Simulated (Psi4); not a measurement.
# UCAM-B3LYP/def2-TZVP (core potential, sweep point 3) run of CaI (SMILES [Ca][I])

What is the vertical electron affinity of CaI at UCAM-B3LYP/def2-TZVP (core potential, sweep point 3)? Input form: a Python script.

The results are computed with Psi4 1.11.

## (1) The structure to begin with

CaI has 2 atoms, charge 0, and is taken as a doublet. As SMILES, `[Ca][I]`. The shape comes from GFN2-xTB, which is rough for such elements, and wasn't checked as a minimum.

Bond lengths: Ca1–I2 2.927 Å.

## (2) The energy at UCAM-B3LYP/def2-TZVP (core potential, sweep point 3)

The input, job.py:

```python
import psi4

psi4.set_memory('1600 MB')
psi4.set_num_threads(1)
psi4.core.set_output_file('run.log', False)

geom = psi4.geometry("""
0 2
Ca     0.00000000     0.00000000     0.00000000
I      0.00000000     0.00000000     5.53160631
units bohr
symmetry c1
""")

options = {'basis': 'def2-TZVP', 'reference': 'uks', 'puream': True, 'scf_type': 'pk', 'dft_radial_points': 99, 'dft_spherical_points': 590, 'maxiter': 150}
psi4.set_options(options)

energy_value = psi4.energy('cam-b3lyp')
print(f'cam-b3lyp energy: {energy_value:.10f} Eh')
```

Run with:

```sh
$ python job.py
```

run.log:

```text
[...]
    !!!  WARNING: ECP capability is in beta. Please check occupations closely.  !!!
[...]
  Running in c1 symmetry.
[...]
  Nuclear repulsion =   90.389657538733985
[...]
  Multiplicity = 2
[...]
  Nalpha       = 23
  Nbeta        = 22
[...]
    Number of basis functions: 86
[...]
   @UKS iter   1:  -975.03254712348905   -2.64933e+00   1.00109e-02 DIIS/ADIIS
[...]
   @UKS iter  11:  -975.38285690458292   -9.25613e-08   3.22274e-07 DIIS
[...]
   @S^2 Observed:                7.504173465E-01
[...]
    Orbital Energies [Eh]
    ---------------------
    Alpha Occupied:
       1A   -145.498825     2A    -15.543595     3A    -12.677035
       4A    -12.677035     5A    -12.675555     6A     -6.861053
       7A     -4.880709     8A     -4.879003     9A     -4.879003
      10A     -1.929246    11A     -1.927491    12A     -1.927491
      13A     -1.927258    14A     -1.925881    15A     -1.925879
      16A     -1.195486    17A     -1.195486    18A     -1.192062
      19A     -0.715124    20A     -0.323309    21A     -0.292716
      22A     -0.292716    23A     -0.204418
    Alpha Virtual:
      24A     -0.023521    25A     -0.023521    26A     -0.011834
[...]
  @UKS Final Energy:  -975.38285690458292
   => Energetics <=
    Nuclear Repulsion Energy =             90.3896575387339851
    One-Electron Energy =               -1626.6051309605081769
    Two-Electron Energy =                 604.8872928225030137
    DFT Exchange-Correlation Energy =     -44.0546763053117090
    Empirical Dispersion Energy =           0.0000000000000000
    VV10 Nonlocal Energy =                  0.0000000000000000
    Total Energy =                       -975.3828569045829227
[...]
 Multipole Moments:
 ------------------------------------------------------------------------------------
     Multipole            Electronic (a.u.)      Nuclear  (a.u.)        Total (a.u.)
 ------------------------------------------------------------------------------------
 L = 1.  Multiply by 2.5417464519 to convert [e a0] to [Debye]
 Dipole X            :         -0.0000001            0.0000000           -0.0000001
 Dipole Y            :         -0.0000000            0.0000000           -0.0000000
 Dipole Z            :         48.9958642          -51.0183281           -2.0224639
 Magnitude           :                                                    2.0224639
[...]
```

The script printed:

```text
cam-b3lyp energy: -975.3828569046 Eh
```

It took 9 s on 1 thread of Intel Xeon 6975P-C (Granite Rapids), shared host; peak memory 0.6 GiB.

## (3) The singlet anion at the same level

The input, job.py:

```python
import psi4

psi4.set_memory('1600 MB')
psi4.set_num_threads(1)
psi4.set_output_file('output.dat', False)

m = psi4.geometry("""
-1 1
Ca     0.00000000     0.00000000     0.00000000
I      0.00000000     0.00000000     5.53160631
units bohr
symmetry c1
""")

psi4.set_options(dict(reference='rks', puream=True, scf_type='pk', dft_radial_points=99, dft_spherical_points=590))

result, w = psi4.energy("cam-b3lyp/def2-TZVP", return_wfn=True)
print(f'cam-b3lyp/def2-TZVP energy: {result:.10f} Eh')
for k, v in sorted(psi4.core.scalar_variables().items()):
    print(f'{k:45s} {v:18.10f}')
```

Run with:

```sh
$ python job.py
```

output.dat:

```text
[...]
    !!!  WARNING: ECP capability is in beta. Please check occupations closely.  !!!
[...]
  Running in c1 symmetry.
[...]
  Nuclear repulsion =   90.389657538733985
[...]
  Multiplicity = 1
[...]
  Nalpha       = 23
  Nbeta        = 23
[...]
    Number of basis functions: 86
[...]
   @RKS iter   1:  -975.06460094241015   -2.68138e+00   1.01929e-02 DIIS/ADIIS
[...]
   @RKS iter   9:  -975.42962757871805   -1.01931e-07   5.31874e-07 DIIS
[...]
    Orbital Energies [Eh]
    ---------------------
    Doubly Occupied:
       1A   -145.303586     2A    -15.349333     3A    -12.482971
       4A    -12.482971     5A    -12.480843     6A     -6.720419
       7A     -4.739278     8A     -4.738827     9A     -4.738827
      10A     -1.787130    11A     -1.786640    12A     -1.786640
      13A     -1.786054    14A     -1.786053    15A     -1.734094
      16A     -1.001506    17A     -1.001506    18A     -0.999173
      19A     -0.575918    20A     -0.180233    21A     -0.156714
      22A     -0.156714    23A     -0.024046
[...]
  @RKS Final Energy:  -975.42962757871805
   => Energetics <=
    Nuclear Repulsion Energy =             90.3896575387339851
    One-Electron Energy =               -1633.9066590639367860
    Two-Electron Energy =                 612.2154406189955580
    DFT Exchange-Correlation Energy =     -44.1280666725106840
    Empirical Dispersion Energy =           0.0000000000000000
    VV10 Nonlocal Energy =                  0.0000000000000000
    Total Energy =                       -975.4296275787180548
[...]
 Multipole Moments:
 ------------------------------------------------------------------------------------
     Multipole            Electronic (a.u.)      Nuclear  (a.u.)        Total (a.u.)
 ------------------------------------------------------------------------------------
 L = 1.  Multiply by 2.5417464519 to convert [e a0] to [Debye]
 Dipole X            :          0.0000001            0.0000000            0.0000001
 Dipole Y            :          0.0000000            0.0000000            0.0000000
 Dipole Z            :         53.7759277          -51.0183281            2.7575996
 Magnitude           :                                                    2.7575996
[...]
```

On the terminal:

```text
cam-b3lyp/def2-TZVP energy: -975.4296275787 Eh
CURRENT ENERGY                                   -975.4296275787
CURRENT REFERENCE ENERGY                         -975.4296275787
DD SOLVATION ENERGY                                 0.0000000000
DFT FUNCTIONAL TOTAL ENERGY                      -975.4296275787
DFT TOTAL ENERGY                                 -975.4296275787
DFT VV10 ENERGY                                     0.0000000000
DFT XC ENERGY                                     -44.1280666725
GRID ELECTRONS ALPHA                               22.9999997735
GRID ELECTRONS BETA                                22.9999997735
GRID ELECTRONS TOTAL                               45.9999995470
NUCLEAR REPULSION ENERGY                           90.3896575387
ONE-ELECTRON ENERGY                             -1633.9066590639
PCM POLARIZATION ENERGY                             0.0000000000
PE ENERGY                                           0.0000000000
SCF ITERATION ENERGY                             -975.4296275787
SCF ITERATIONS                                      9.0000000000
SCF TOTAL ENERGY                                 -975.4296275787
TWO-ELECTRON ENERGY                               612.2154406190
XC GRID RADIAL POINTS                              99.0000000000
XC GRID SPHERICAL POINTS                          590.0000000000
XC GRID TOTAL POINTS                           109491.0000000000
```

It took 6.3 s on 1 thread of Intel Xeon 6975P-C (Granite Rapids), shared host; peak memory 0.6 GiB.

## (4) Summary of results

Level: UCAM-B3LYP/def2-TZVP (core potential, sweep point 3).

| quantity | value |
| --- | --- |
| doublet CaI: total energy | -975.38286 Eh |
| doublet CaI: dipole moment | 5.14 D |
| doublet CaI: HOMO energy (highest over α and β) | -5.56 eV |
| doublet CaI: LUMO energy (lowest over α and β) | -1.97 eV |
| doublet CaI: ⟨S²⟩ | 0.750 |
| singlet anion: total energy | -975.42963 Eh |
| singlet anion: HOMO energy | -0.65 eV |
| singlet anion: LUMO energy | 3.29 eV |
| singlet anion: HOMO–LUMO gap (to an unbound level, set by the basis) | 3.94 eV |
| vertical electron affinity (to the singlet anion) | 1.273 eV |

**Reading.** At fixed nuclei the extra electron is bound by 1.27 eV (123 kJ/mol). 
